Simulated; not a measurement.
# ZrH2 (singlet): wave-function methods side by side at scale of all distances = 1.984, def2-SVP

The task here is to estimate one member of a computed series from the others.

Method: def2-SVP, core rule «outside noble gas», up to 4 orbitals frozen; program: unnamed code, Gaussian basis.

To be run: UHF; CCSD(T) on RHF; CCSD(T) on UHF; CISD; CCSDT(Q) on RHF; CCSDT(Q) on UHF; CASSCF and MRCISD+Q, 2 electrons in 2 orbitals; CASSCF and NEVPT2, 2 electrons in 2 orbitals; CASSCF and MRCISD+Q, 6 electrons in 8 orbitals; CASSCF and NEVPT2, 6 electrons in 8 orbitals; Full CI; Full CI in the symmetry of the determinant.

15 further runs of the same task are left out: 4 for a known fault of the program, 10 that didn't finish, 1 set aside as unsound or not needed.

## The geometry

The geometry derives from a PBE0/def2-TZVP stationary point (not a proven minimum). All distances are scaled together. No spin-orbit coupling is included. Elements past krypton take def2 core potentials.

3 atoms, charge 0, spin multiplicity 1.

Atoms are counted from 1 here; the program's logs count them from 0.

No contacts short enough for the rule that draws bonds.

The first run:

File in.yaml:

```yaml
crystal:
  periodic: [false, false, false]
  atoms:
    - {symbol: Zr, position_ang: [0.000000, 0.000000, 0.000000]}
    - {symbol: H, position_ang: [0.000000, 0.000000, -3.826739]}
    - {symbol: H, position_ang: [0.000000, 0.000000, 3.826739]}
basis:
  gaussian: {orbitals: def2-SVP}
magnetization: {spin_polarized: true, initial_magnetization: 0}
hamiltonian: {xc: hf}
output: {orbitals: {seedname: orbitals}}
```

Started as:

```sh
dft run in.yaml --threads 1 --pin off --events-out ev --progress --plain --max-ram 2393MiB
```

Among the steps run: UHF; CCSD(T) on RHF; CCSD(T) on UHF; CISD; CCSDT(Q) on RHF; CCSDT(Q) on UHF; CASSCF and MRCISD+Q, 2 electrons in 2 orbitals; CASSCF and NEVPT2, 2 electrons in 2 orbitals; CASSCF and MRCISD+Q, 6 electrons in 8 orbitals; CASSCF and NEVPT2, 6 electrons in 8 orbitals; Full CI; Full CI in the symmetry of the determinant.

One table of the session follows, with a row left open; its other results are not shown here.

| method | from FCI (meV) |
| --- | --- |
| CASSCF valence | +1187.4 |
| NEVPT2 valence | +497.5 |
| MRCISD valence | +28.7 |
| MRCISD+Q valence | ? |
| FCI | 0 |

Q: Estimate the row for MRCISD+Q valence from the others.

As computed: from FCI (meV): -57.1. In the column «from FCI (meV)» it is the lowest.

Left out of the table: CASSCF pair, NEVPT2 pair, MRCISD pair, MRCISD+Q pair (the active space lost an orbital or holds another state than full CI finds).

Left out of the table: RHF, UHF, RMP2, UMP2, CISD, RCCSD, UCCSD, RCCSD(T), UCCSD(T), RCCSDT, UCCSDT, RCCSDT(Q), UCCSDT(Q) (another determinant or state than the rows shown).

Caveats from the session: The determinant is far from a pure spin state, so its energy mixes those of several spin states (harmless only where they are near-degenerate, as at dissociation). The report flags that the cluster equations may have other roots. MRCISD+Q valence falls below full CI: the +Q correction isn't variational, and the cores differ from full CI's. Warnings in the runs' records: large orbital response.

Run times: 12 timed runs behind this (inputs of 3 atoms) took 1.4 s to 9.3 min of wall time each (median 5.7 s), on one thread of Arm Neoverse V2. Of these: CCSD(T)/def2-SVP (2 runs), 7.5 to 25 s each; CCSDT(Q)/def2-SVP (2 runs), 9.5 to 55 s each. This isn't a like-for-like benchmark. The hosts were shared, and the program was a development build.
